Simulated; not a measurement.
# Zn on a two-dimensional sheet of GaN of the honeycomb type: a line through a two-coordinate scan, part 2 of 2

One line of a two-coordinate grid on Zn on a two-dimensional sheet of GaN of the honeycomb type (8 atoms of substrate and one adsorbate in a 2 × 2 cell): height of Zn9 above the plane of Ga1 is varied, at position of Zn9 along the long diagonal of the hexagonal surface cell, from above Ga1 = 3.70 Å.

DFT PBE+D3(BJ), scalar-relativistic, plane waves, PAW. Earlier steps stand in the parts before.

## (5) The run at (3.70 Å, 2.59 Å)

File input.yaml:

```yaml
crystal:
  lattice:
    - [6.4131457442, -1.0e-10, 0.0]
    - [-3.206572872, 5.5539471327, 0.0]
    - [0.0, 0.0, 17.0]
  atoms:
    - { symbol: Ga, position: [0.1666666667, 0.3333333333, 0.2352941176] }
    - { symbol: Ga, position: [0.1666666667, 0.8333333333, 0.2352941176] }
    - { symbol: Ga, position: [0.6666666667, 0.3333333333, 0.2352941176] }
    - { symbol: Ga, position: [0.6666666667, 0.8333333333, 0.2352941176] }
    - { symbol: "N", position: [0.3333333333, 0.1666666667, 0.2352941176] }
    - { symbol: "N", position: [0.3333333333, 0.6666666667, 0.2352941176] }
    - { symbol: "N", position: [0.8333333333, 0.1666666667, 0.2352941176] }
    - { symbol: "N", position: [0.8333333333, 0.6666666667, 0.2352941176] }
    - { symbol: Zn, position: [0.5, 0.0, 0.3876470588] }
basis:
  ecutwfc: 420
kpoints:
  mp_grid: { grid: [6, 6, 1] }
hamiltonian:
  xc: pbe
  pseudopotentials: { kind: paw, paw: { folder: soft_1 } }
  dispersion: d3bj
scf:
  occupations: { method: gaussian, width: 0.05 }
output:
  forces: true
  eigenvalues: true
efield:
  axis: 3
  dipole_correction: true
  ramp_width: 0.04
```

The run is started by

```console
$ dft run input.yaml --threads 1 --pin off --max-ram 3072MiB --backend cpu --events-out ev --progress --plain --runs-dir out
```

Output:

```text
Warning: RAYON_NUM_THREADS=1 ignored (pool sized by the plan → 1); use --threads N
Engine: dft, aarch64-unknown-linux-gnu
Pseudopotentials: kind: paw
Pseudopotential: Ga, paw, valence charge 13, recommended cutoff 420 eV (normal), <dir>
Pseudopotential: N, paw, valence charge 5, recommended cutoff 420 eV (normal), <dir>
Pseudopotential: Zn, paw, valence charge 12, recommended cutoff 420 eV (normal), <dir>
Functional definition: PBE
  parameter kappa = 0.804
  parameter beta = 0.06672455060314922
  exchange = pbe_x(kappa = kappa, mu = beta*pi^2/3)
  correlation = pbe_c(beta = beta)
Crystal: 9 atoms, lattice volume = 605.511 Å³
Basis set: ecut = 420 eV, 11889 PW (Γ), exchange–correlation on 90×90×240 points (8 copies of the dense FFT grid, shifted against one another)
Bands: 51, of which v1, the nominal top of the filled ones, is band 42 counted from 1 (41 counted from 0)
Symmetry: 6 space group operations
Space group: P3m1 (ITA 156), of the structure as read, at distance tolerance 8.5e-5 Å
k-points: 7 of 36 (time reversal used)
Non-local potential: Ga, projectors of the file, l = 0: 2, l = 1: 2, l = 2: 3, l = 3: 1
Non-local potential: N, projectors of the file, l = 0: 2, l = 1: 2, l = 2: 1
Non-local potential: Zn, projectors of the file, l = 0: 2, l = 1: 2, l = 2: 3, l = 3: 1
PAW form: soft (Blöchl's): semilocal exchange-correlation on the pseudo side does not see the compensation charge
PAW one-centre angular grid: Ga, 590 points (default); XC on 64 Gauss nodes
PAW one-centre angular grid: N, 110 points (default); XC on 64 Gauss nodes
PAW one-centre angular grid: Zn, 590 points (default); XC on 64 Gauss nodes
Initial density: superposition of atomic densities (neutral atoms: chi_scale 0, normalization atom)
Initial wavefunctions: pseudopotential atomic-orbital guess
Functional: x = pbe(κ = 0.804, μ = 0.2195149727645171), c = pbe(β = 0.06672455060314922)
SCF iter   1: F=—  HF=-19999.490548 eV  |F-HF|=—  |Δ(HF+E_count)|=         —  Δρ=7.38e-2  dr2=4.47e1  ethr=3.10e-3  p=-0.000 e·Å  D=-3.43e-6 V/Å  ΔV_dip=0.00 eV  dr2_dipole=1.99e-1  V_vac-E_F(+/−)=5.96/5.96 eV  ⟨swp⟩=8.3  Hψ=1616  notcnv=0  defer=1
efield: sawtooth ramp at fractional position 0.7915 (placed from the atoms, in the widest stretch of the axis that holds none; the zero of the levels goes with the place), width 0.0400; the density the first Hamiltonian is built on has a dipole p = -0.000 e·Å; the dipole correction subtracts the counter field D = -3.43e-6 V/Å, which shifts the + side's vacuum level by +0.00 eV against the − side's; the planar-averaged density in the ramp window peaks in size at 4.7e-6 e/Å³
preconditioner: auto → Resta (q_TF=auto, 1.963 Å⁻¹)  ε∞=2.0  [insulator: Δε(μ)=1.105 eV  Ē_g=14.118 eV  σ=0.050 eV  W_gap=1.00  n_scr=70 (ndim 8)  ℏωp=13.8 eV  f_vac=0.681  D(μ)=0.00/eV (n_scr^D=0)  ε∞_Penn≈2.0  vacuum switching on, ρ_ref=1.4e-2 e/Å³]
SCF iter   2: F=—  HF=-19989.652470 eV  |F-HF|=—  |Δ(HF+E_count)|=    9.84e0  Δρ=4.13e-2  dr2=8.25e0  ethr=3.10e-3  p=0.363 e·Å  D=1.09e-1 V/Å  ΔV_dip=-1.85 eV  dr2_dipole=4.50e-1  V_vac-E_F(+/−)=2.77/4.61 eV  ⟨swp⟩=5.0  Hψ=918  notcnv=0  defer=27
SCF iter   3: F=—  HF=-19987.817977 eV  |F-HF|=—  |Δ(HF+E_count)|=    1.83e0  Δρ=1.23e-2  dr2=6.32e-1  ethr=3.10e-3  p=-0.002 e·Å  D=-5.27e-4 V/Å  ΔV_dip=0.01 eV  dr2_dipole=9.23e-6  V_vac-E_F(+/−)=4.55/4.54 eV  ⟨swp⟩=4.1  Hψ=806  notcnv=0  defer=22
SCF iter   4: F=—  HF=-19987.804829 eV  |F-HF|=—  |Δ(HF+E_count)|=   1.31e-2  Δρ=5.20e-3  dr2=2.44e-1  ethr=7.52e-4  p=0.045 e·Å  D=1.34e-2 V/Å  ΔV_dip=-0.23 eV  dr2_dipole=3.50e-2  V_vac-E_F(+/−)=4.10/4.32 eV  ⟨swp⟩=4.3  Hψ=700  notcnv=0  defer=25
SCF iter   5: F=—  HF=-19987.752709 eV  |F-HF|=—  |Δ(HF+E_count)|=   5.21e-2  Δρ=1.89e-3  dr2=2.31e-2  ethr=2.91e-4  p=-0.073 e·Å  D=-2.19e-2 V/Å  ΔV_dip=0.37 eV  dr2_dipole=5.12e-4  V_vac-E_F(+/−)=4.30/3.93 eV  ⟨swp⟩=3.6  Hψ=610  notcnv=0  defer=22
SCF iter   6: F=—  HF=-19987.747912 eV  |F-HF|=—  |Δ(HF+E_count)|=   4.80e-3  Δρ=7.15e-4  dr2=1.79e-3  ethr=2.75e-5  p=-0.084 e·Å  D=-2.50e-2 V/Å  ΔV_dip=0.43 eV  dr2_dipole=3.43e-5  V_vac-E_F(+/−)=4.34/3.91 eV  ⟨swp⟩=2.0  Hψ=535  notcnv=0  defer=22
SCF iter   7: F=—  HF=-19987.748221 eV  |F-HF|=—  |Δ(HF+E_count)|=   3.09e-4  Δρ=3.04e-4  dr2=7.18e-4  ethr=2.14e-6  p=-0.087 e·Å  D=-2.59e-2 V/Å  ΔV_dip=0.44 eV  dr2_dipole=6.07e-7  V_vac-E_F(+/−)=4.36/3.92 eV  ⟨swp⟩=2.4  Hψ=628  notcnv=0  defer=22
SCF iter   8: F=—  HF=-19987.748141 eV  |F-HF|=—  |Δ(HF+E_count)|=   8.02e-5  Δρ=1.22e-4  dr2=1.01e-4  ethr=8.55e-7  p=-0.089 e·Å  D=-2.65e-2 V/Å  ΔV_dip=0.45 eV  dr2_dipole=2.80e-9  V_vac-E_F(+/−)=4.36/3.91 eV  ⟨swp⟩=2.0  Hψ=461  notcnv=0  defer=22
SCF iter   9: F=—  HF=-19987.748141 eV  |F-HF|=—  |Δ(HF+E_count)|=   1.33e-7  Δρ=5.24e-5  dr2=2.09e-5  ethr=1.20e-7  p=-0.090 e·Å  D=-2.68e-2 V/Å  ΔV_dip=0.46 eV  dr2_dipole=1.71e-7  V_vac-E_F(+/−)=4.36/3.91 eV  ⟨swp⟩=2.0  Hψ=446  notcnv=0  defer=22
SCF iter  10: F=—  HF=-19987.748099 eV  |F-HF|=—  |Δ(HF+E_count)|=   4.19e-5  Δρ=1.05e-5  dr2=6.04e-7  ethr=2.49e-8  p=-0.090 e·Å  D=-2.68e-2 V/Å  ΔV_dip=0.46 eV  dr2_dipole=1.33e-8  V_vac-E_F(+/−)=4.36/3.90 eV  ⟨swp⟩=2.0  Hψ=479  notcnv=0  defer=22
SCF iter  11: F=-19987.748099 eV  HF=-19987.748099 eV  |F-HF|=1.13e-7  |Δ(HF+E_count)|=   1.15e-7  Δρ=3.47e-6  dr2=9.77e-8  ethr=1.19e-10  p=-0.090 e·Å  D=-2.68e-2 V/Å  ΔV_dip=0.46 eV  dr2_dipole=3.36e-9  V_vac-E_F(+/−)=4.36/3.90 eV  ⟨swp⟩=18.3  Hψ=2304  notcnv=0
SCF 1 converged in 11 iterations: F = -19987.748099 eV  dr2 = 9.77e-8
SCF converged after 11 iterations
Free energy (F): -19987.748099 eV
Harris-Foulkes:  -19987.748099 eV  (|F-HF|=1.13e-7)
Internal energy: -19987.748099 eV  (E = F + TS)
E sigma→0 (E₀):  -19987.748099 eV
Fermi energy:    -1.505834 eV
Dipole field:    D = -0.026774 V/Å  (p = -0.089594 e·Å, saw-weighted, corrected)
Work function:   Φ+ = 4.3583 eV   Φ− = 3.9031 eV
Levels:          The Fermi level and band energies are counted from a zero that moves with the ramp; work functions are not
--- Per-component energies (eV) ---
  E_band       = -989.999735
  E_kinetic    = 1099.079545
  E_local      = -42979.947740  (includes V_loc(G=0)·N_el)
  E_nonlocal   = 594.765306
  E_hartree    = 21504.191355
  E_xc         = -561.372670
  E_vxc        = -565.160402  (∫ρ·V_xc dr)
  E_paw        = -10385.193212  (= ΣΔE_a)
  E_vpaw       = -2145.003695  (= ΣTr[D̂ρ^β])
  E_aug_tail   = 0.002436  (compensation charges beyond the density's cutoff)
  E_efield     = 0.001199  (sawtooth field / dipole correction)
  E_vefield    = -2.077973  (∫n·V_field dr)
  E_ewald      = 10741.714286
  E_disp       = -0.988604  (pairwise vdW)
  E_smearing   = -0.000000  (= −TS)
  E_closure    = 0.000000  (closes the sum)
  Σ components = -19987.748099   (vs F -19987.748099, Δ=0.00e0)
--- Forces (eV/Å), atoms counted from 1 ---
  atom   1  Ga    -0.00000000     0.00000000    -0.03021025
  atom   2  Ga    -0.11866020    -0.06850850     0.00752625
  atom   3  Ga     0.00000000     0.13701699     0.00752625
  atom   4  Ga     0.11866020    -0.06850850     0.00752625
  atom   5  N     -0.07566988     0.04368802    -0.12347011
  atom   6  N     -0.00000000    -0.08737605    -0.12347011
  atom   7  N      0.07566988     0.04368802    -0.12347011
  atom   8  N     -0.00000000     0.00000000    -0.02462287
  atom   9  Zn     0.00000000     0.00000000     0.40268676
  max |Σ_I F_I| component: 2.21e-5 eV/Å
--- Band table (eV; the first three rows and the last of 7) ---
  k-point 0: bands = ["-18.2413", "-17.6166", "-17.6166", "-17.5891", "-16.3344", "-16.3344", "-16.2462", "-16.2344", "-16.2344", "-16.2026", "-16.2026", "-16.1966", "-16.0990", "-16.0990", "-16.0923", "-16.0761", "-16.0761", "-16.0250", "-16.0250", "-16.0194", "-15.4029", "-14.2378", "-14.2378", "-14.2175", "-9.1210", "-9.0432", "-9.0432", "-7.5005", "-7.5005", "-7.4877", "-7.4877", "-7.4877", "-5.8524", "-5.0373", "-5.0281", "-5.0281", "-3.3834", "-3.3834", "-3.3769", "-3.2366", "-3.2366", "-3.0034", "-0.4325", "1.1383", "1.1750", "1.1750", "2.0141", "2.1328", "2.1328", "2.2514", "2.6926"]
  k-point 1: bands = ["-18.1883", "-17.6384", "-17.6100", "-17.5878", "-16.3371", "-16.3148", "-16.2604", "-16.2491", "-16.2488", "-16.1989", "-16.1966", "-16.1906", "-16.1036", "-16.1003", "-16.0936", "-16.0845", "-16.0773", "-16.0456", "-16.0311", "-16.0264", "-15.3661", "-14.3913", "-14.2341", "-14.2200", "-8.9537", "-8.8971", "-8.6978", "-7.5007", "-7.5005", "-7.4881", "-7.4873", "-7.4853", "-5.7497", "-5.3328", "-5.3282", "-4.9272", "-3.9275", "-3.6595", "-3.4037", "-3.3763", "-3.3564", "-2.8329", "-0.0550", "1.0794", "1.2324", "1.4095", "2.1104", "2.1454", "2.3518", "2.5166", "2.8493"]
  k-point 2: bands = ["-18.0481", "-17.7234", "-17.5963", "-17.5762", "-16.3379", "-16.2923", "-16.2825", "-16.2808", "-16.2601", "-16.1904", "-16.1850", "-16.1710", "-16.1157", "-16.1072", "-16.1053", "-16.1047", "-16.0924", "-16.0802", "-16.0411", "-16.0357", "-15.2502", "-14.7270", "-14.2271", "-14.2136", "-8.5872", "-8.5345", "-7.7909", "-7.5009", "-7.4962", "-7.4871", "-7.4861", "-7.4577", "-5.9897", "-5.9655", "-5.4480", "-5.1003", "-4.6347", "-4.2237", "-3.7485", "-3.4330", "-3.4321", "-2.6624", "0.4930", "1.0802", "1.3163", "1.7425", "2.0537", "2.3540", "2.6803", "2.9071", "3.0764"]
  k-point 6: bands = ["-17.8010", "-17.7976", "-17.7675", "-17.5158", "-16.3341", "-16.3310", "-16.3273", "-16.2915", "-16.1836", "-16.1576", "-16.1494", "-16.1469", "-16.1406", "-16.1372", "-16.1329", "-16.1300", "-16.0975", "-16.0938", "-16.0894", "-16.0297", "-14.9114", "-14.8899", "-14.8712", "-13.8653", "-8.5364", "-7.5687", "-7.5369", "-7.4934", "-7.4889", "-7.4881", "-7.2000", "-6.8798", "-6.8340", "-6.8316", "-5.0020", "-4.8942", "-4.8611", "-4.8182", "-4.4067", "-4.3572", "-2.9874", "-2.5799", "0.9081", "0.9928", "1.6898", "1.9741", "2.1602", "2.2767", "2.3028", "3.4529", "3.5281"]
```

Wall time 44 s (1 thread of Arm Neoverse N1, shared host); peak memory 0.69 GiB.

This gives gap on the mesh 2.15 eV; ionisation potential 5.43 eV (top face), 4.98 eV (bottom face); electron affinity 3.28 eV (top face), 2.83 eV (bottom face); dipole along +c -0.090 e·Å per cell.

## (6) Grid point (3.70 Å, 2.99 Å)

input.yaml: that of step 5 with these lines changed.

```diff
@@ -14,3 +14,3 @@
     - { symbol: "N", position: [0.8333333333, 0.6666666667, 0.2352941176] }
-    - { symbol: Zn, position: [0.5, 0.0, 0.3876470588] }
+    - { symbol: Zn, position: [0.5, 0.0, 0.4111764706] }
 basis:
```

The run is started by

```console
$ dft run input.yaml --threads 1 --pin off --max-ram 3072MiB --backend cpu --events-out ev --progress --plain --runs-dir out
```

Output (excerpt; [...] marks lines left out):

```text
[...]
SCF converged after 12 iterations
Free energy (F): -19987.789030 eV
[...]
E sigma→0 (E₀):  -19987.789030 eV
Fermi energy:    -1.666276 eV
Dipole field:    D = -0.015119 V/Å  (p = -0.050592 e·Å, saw-weighted, corrected)
Work function:   Φ+ = 4.4021 eV   Φ− = 4.1450 eV
Levels:          The Fermi level and band energies are counted from a zero that moves with the ramp; work functions are not
[...]
--- Forces (eV/Å), atoms counted from 1 ---
  atom   1  Ga    -0.00000000     0.00000000     0.00577089
  atom   2  Ga    -0.02909672    -0.01679900     0.06222461
  atom   3  Ga     0.00000000     0.03359800     0.06222461
  atom   4  Ga     0.02909672    -0.01679900     0.06222461
  atom   5  N     -0.02976354     0.01718399    -0.05035729
  atom   6  N     -0.00000000    -0.03436797    -0.05035729
  atom   7  N      0.02976354     0.01718399    -0.05035729
  atom   8  N     -0.00000000     0.00000000    -0.00956601
[...]
--- Band table (eV; the first three rows and the last of 7) ---
[...]
```

Wall time 47 s (1 thread of Arm Neoverse N1, shared host); peak memory 0.7 GiB.

From the log: gap on the mesh 2.38 eV; ionisation potential 5.59 eV (top face), 5.34 eV (bottom face); electron affinity 3.21 eV (top face), 2.95 eV (bottom face); dipole along +c -0.051 e·Å per cell.

## (7) The run at (3.70 Å, 3.49 Å)

input.yaml: that of step 6 with these lines changed.

```diff
@@ -14,3 +14,3 @@
     - { symbol: "N", position: [0.8333333333, 0.6666666667, 0.2352941176] }
-    - { symbol: Zn, position: [0.5, 0.0, 0.4111764706] }
+    - { symbol: Zn, position: [0.5, 0.0, 0.4405882353] }
 basis:
```

The run is started by

```console
$ dft run input.yaml --threads 1 --pin off --max-ram 3072MiB --backend cpu --events-out ev --progress --plain --runs-dir out
```

Output:

```text
[... 39 lines left out ...]
SCF 1 converged in 11 iterations: F = -19987.740318 eV  dr2 = 9.07e-8
SCF converged after 11 iterations
Free energy (F): -19987.740318 eV
Harris-Foulkes:  -19987.740319 eV  (|F-HF|=5.33e-8)
Internal energy: -19987.740318 eV  (E = F + TS)
E sigma→0 (E₀):  -19987.740318 eV
Fermi energy:    -1.630574 eV
Dipole field:    D = -0.005627 V/Å  (p = -0.018829 e·Å, saw-weighted, corrected)
Work function:   Φ+ = 4.2737 eV   Φ− = 4.1780 eV
Levels:          The Fermi level and band energies are counted from a zero that moves with the ramp; work functions are not
--- Per-component energies (eV) ---
  E_band       = -976.158841
  E_kinetic    = 1097.932908
  E_local      = -40468.179736  (includes V_loc(G=0)·N_el)
  E_nonlocal   = 594.661469
  E_hartree    = 20254.421700
  E_xc         = -560.605639
  E_vxc        = -564.039641  (∫ρ·V_xc dr)
  E_paw        = -10385.093194  (= ΣΔE_a)
  E_vpaw       = -2144.771989  (= ΣTr[D̂ρ^β])
  E_aug_tail   = 0.002370  (compensation charges beyond the density's cutoff)
  E_efield     = 0.000053  (sawtooth field / dipole correction)
  E_vefield    = -0.589042  (∫n·V_field dr)
  E_ewald      = 9480.024822
  E_disp       = -0.905072  (pairwise vdW)
  E_smearing   = -0.000000  (= −TS)
  E_closure    = 0.000000  (closes the sum)
  Σ components = -19987.740318   (vs F -19987.740318, Δ=0.00e0)
--- Forces (eV/Å), atoms counted from 1 ---
  atom   1  Ga    -0.00000000     0.00000000     0.01930962
  atom   2  Ga    -0.00490745    -0.00283332     0.05058400
  atom   3  Ga     0.00000000     0.00566663     0.05058400
  atom   4  Ga     0.00490745    -0.00283332     0.05058400
  atom   5  N     -0.00826733     0.00477315    -0.01214576
  atom   6  N     -0.00000000    -0.00954629    -0.01214576
  atom   7  N      0.00826733     0.00477315    -0.01214576
  atom   8  N     -0.00000000     0.00000000    -0.00202118
  atom   9  Zn    -0.00000000    -0.00000000    -0.13265078
  max |Σ_I F_I| component: 4.76e-5 eV/Å
--- Band table (eV; the first three rows and the last of 7) ---
  k-point 0: bands = ["-18.0394", "-17.4128", "-17.4128", "-17.4067", "-16.1413", "-16.1413", "-16.0531", "-16.0471", "-16.0471", "-16.0104", "-16.0104", "-16.0065", "-15.9072", "-15.9072", "-15.9042", "-15.8871", "-15.8871", "-15.8316", "-15.8316", "-15.8287", "-15.2034", "-14.0328", "-14.0328", "-14.0265", "-8.8421", "-8.8318", "-8.8318", "-7.5357", "-7.5357", "-7.5345", "-7.5341", "-7.5341", "-5.4213", "-4.8324", "-4.8292", "-4.8292", "-3.4189", "-3.1136", "-3.1136", "-3.0731", "-3.0387", "-3.0387", "-0.5007", "1.3363", "1.6383", "1.6383", "2.0779", "2.2813", "2.2813", "2.3916", "2.5212"]
  k-point 1: bands = ["-17.9867", "-17.4380", "-17.4061", "-17.4018", "-16.1442", "-16.1217", "-16.0673", "-16.0617", "-16.0614", "-16.0066", "-16.0047", "-16.0004", "-15.9114", "-15.9094", "-15.9046", "-15.8956", "-15.8883", "-15.8528", "-15.8374", "-15.8352", "-15.1663", "-14.1896", "-14.0291", "-14.0250", "-8.6924", "-8.6856", "-8.4669", "-7.5357", "-7.5356", "-7.5343", "-7.5341", "-7.5341", "-5.3116", "-5.1295", "-5.1277", "-4.7263", "-3.7006", "-3.4412", "-3.2498", "-3.1812", "-3.1303", "-3.0806", "-0.0764", "1.2835", "1.6522", "1.6526", "2.1616", "2.3007", "2.4193", "2.5637", "2.6004"]
  k-point 2: bands = ["-17.8473", "-17.5248", "-17.3922", "-17.3880", "-16.1455", "-16.0993", "-16.0943", "-16.0929", "-16.0672", "-15.9978", "-15.9945", "-15.9799", "-15.9226", "-15.9179", "-15.9167", "-15.9121", "-15.9018", "-15.8915", "-15.8471", "-15.8447", "-15.0493", "-14.5250", "-14.0220", "-14.0182", "-8.3289", "-8.3220", "-7.5555", "-7.5354", "-7.5352", "-7.5340", "-7.5339", "-7.4999", "-5.7623", "-5.7619", "-5.0009", "-4.9027", "-4.4337", "-3.9142", "-3.5488", "-3.3170", "-3.1631", "-3.0617", "0.5756", "1.0632", "1.6440", "1.7730", "2.1872", "2.3517", "2.6051", "2.7415", "2.9608"]
  k-point 6: bands = ["-17.5926", "-17.5926", "-17.5851", "-17.3199", "-16.1410", "-16.1395", "-16.1381", "-16.1033", "-15.9920", "-15.9628", "-15.9598", "-15.9582", "-15.9461", "-15.9444", "-15.9426", "-15.9396", "-15.9061", "-15.9040", "-15.9015", "-15.8370", "-14.6915", "-14.6905", "-14.6851", "-13.6668", "-8.3065", "-7.5375", "-7.5369", "-7.5352", "-7.5342", "-7.5340", "-7.0095", "-6.6465", "-6.6412", "-6.6387", "-4.6792", "-4.6779", "-4.6723", "-4.3496", "-4.1643", "-4.1526", "-3.1457", "-2.7612", "1.0568", "1.0577", "1.4276", "2.2094", "2.2636", "2.3515", "2.3603", "3.0854", "3.1027"]
```

Run time: 44 s. Hardware: 1 thread of Arm Neoverse N1, shared host; peak memory 0.69 GiB.

Read from this run: gap on the mesh 2.26 eV; ionisation potential 5.40 eV (top face), 5.31 eV (bottom face); electron affinity 3.14 eV (top face), 3.05 eV (bottom face); dipole along +c -0.019 e·Å per cell.

## (8) The run at (3.70 Å, 4.19 Å)

input.yaml: that of step 7 with these lines changed.

```diff
@@ -14,3 +14,3 @@
     - { symbol: "N", position: [0.8333333333, 0.6666666667, 0.2352941176] }
-    - { symbol: Zn, position: [0.5, 0.0, 0.4405882353] }
+    - { symbol: Zn, position: [0.5, 0.0, 0.4817647059] }
 basis:
```

The run is started by

```console
$ dft run input.yaml --threads 1 --pin off --max-ram 3072MiB --backend cpu --events-out ev --progress --plain --runs-dir out
```

Output (excerpt; [...] marks lines left out):

```text
[...]
SCF converged after 13 iterations
Free energy (F): -19987.649717 eV
[...]
E sigma→0 (E₀):  -19987.649717 eV
Fermi energy:    -1.610098 eV
Dipole field:    D = -0.000333 V/Å  (p = -0.001115 e·Å, saw-weighted, corrected)
Work function:   Φ+ = 4.2035 eV   Φ− = 4.1978 eV
Levels:          The Fermi level and band energies are counted from a zero that moves with the ramp; work functions are not
[...]
--- Forces (eV/Å), atoms counted from 1 ---
  atom   1  Ga    -0.00000000     0.00000000     0.01708430
  atom   2  Ga     0.00133900     0.00077307     0.02979512
  atom   3  Ga    -0.00000000    -0.00154615     0.02979512
  atom   4  Ga    -0.00133900     0.00077307     0.02979512
  atom   5  N     -0.00074385     0.00042946     0.00194189
  atom   6  N     -0.00000000    -0.00085893     0.00194189
  atom   7  N      0.00074385     0.00042946     0.00194189
  atom   8  N     -0.00000000     0.00000000     0.00095413
[...]
--- Band table (eV; the first three rows and the last of 7) ---
[...]
```

Run time: 52 s. Hardware: 1 thread of Arm Neoverse N1, shared host; peak memory 0.71 GiB.

From the log: gap on the mesh 2.19 eV; ionisation potential 5.30 eV; electron affinity 3.11 eV.

## (9) The line in numbers

What follows sums up all 2 parts.

| height of Zn9 above the plane of Ga1 (Å) | step | energy (eV) | slope (eV per Å) | band gap on the k-mesh (eV) | dipole moment (e·Å) |
| --- | --- | --- | --- | --- | --- |
| 1.15 | 3 | 3.94 | −7.2 | 0.84 | −0.191 |
| 1.51 | – | 1.93 | −4.1 | 1.17 | −0.196 |
| 1.87 | 4 | 0.84 | −2.1 | 1.52 | −0.171 |
| 2.23 | – | 0.33 | −0.9 | 1.85 | −0.132 |
| 2.59 | 5 | 0.041 | −0.4 | 2.15 | −0.090 |
| 2.99 | 6 | 0.00 | 0.0 | 2.38 | −0.051 |
| 3.49 | 7 | 0.049 | 0.1 | 2.26 | −0.019 |
| 4.19 | 8 | 0.14 | 0.1 | 2.19 | −0.001 |

Energies count from the lowest point of the line. Rows without a step come from runs not printed here or follow by symmetry. Slopes come from the forces (and the stress, where the cell changes), not from differences of energies.

What this shows: Of the points computed the energy is lowest at 2.99 Å. The highest point computed, at 1.15 Å, lies 3.94 eV above the lowest. This is one cut through a surface in two coordinates; it holds the lowest point sampled, which need not be a minimum. The host is rigid and the atom is kept to this plane, so wells and barriers of the map are not those of diffusion. The runs have no spin polarisation; an open-shell atom or a torn bond's fragment regains its moment more than about 2.3 Å from its partners, so points where that holds lie too high, by up to some tenths of an eV; an intact closed-shell molecule is not affected.

The gaps are Kohn-Sham values of a semilocal functional, not quasiparticle or optical gaps. Such gaps usually fall short of the measured ones.
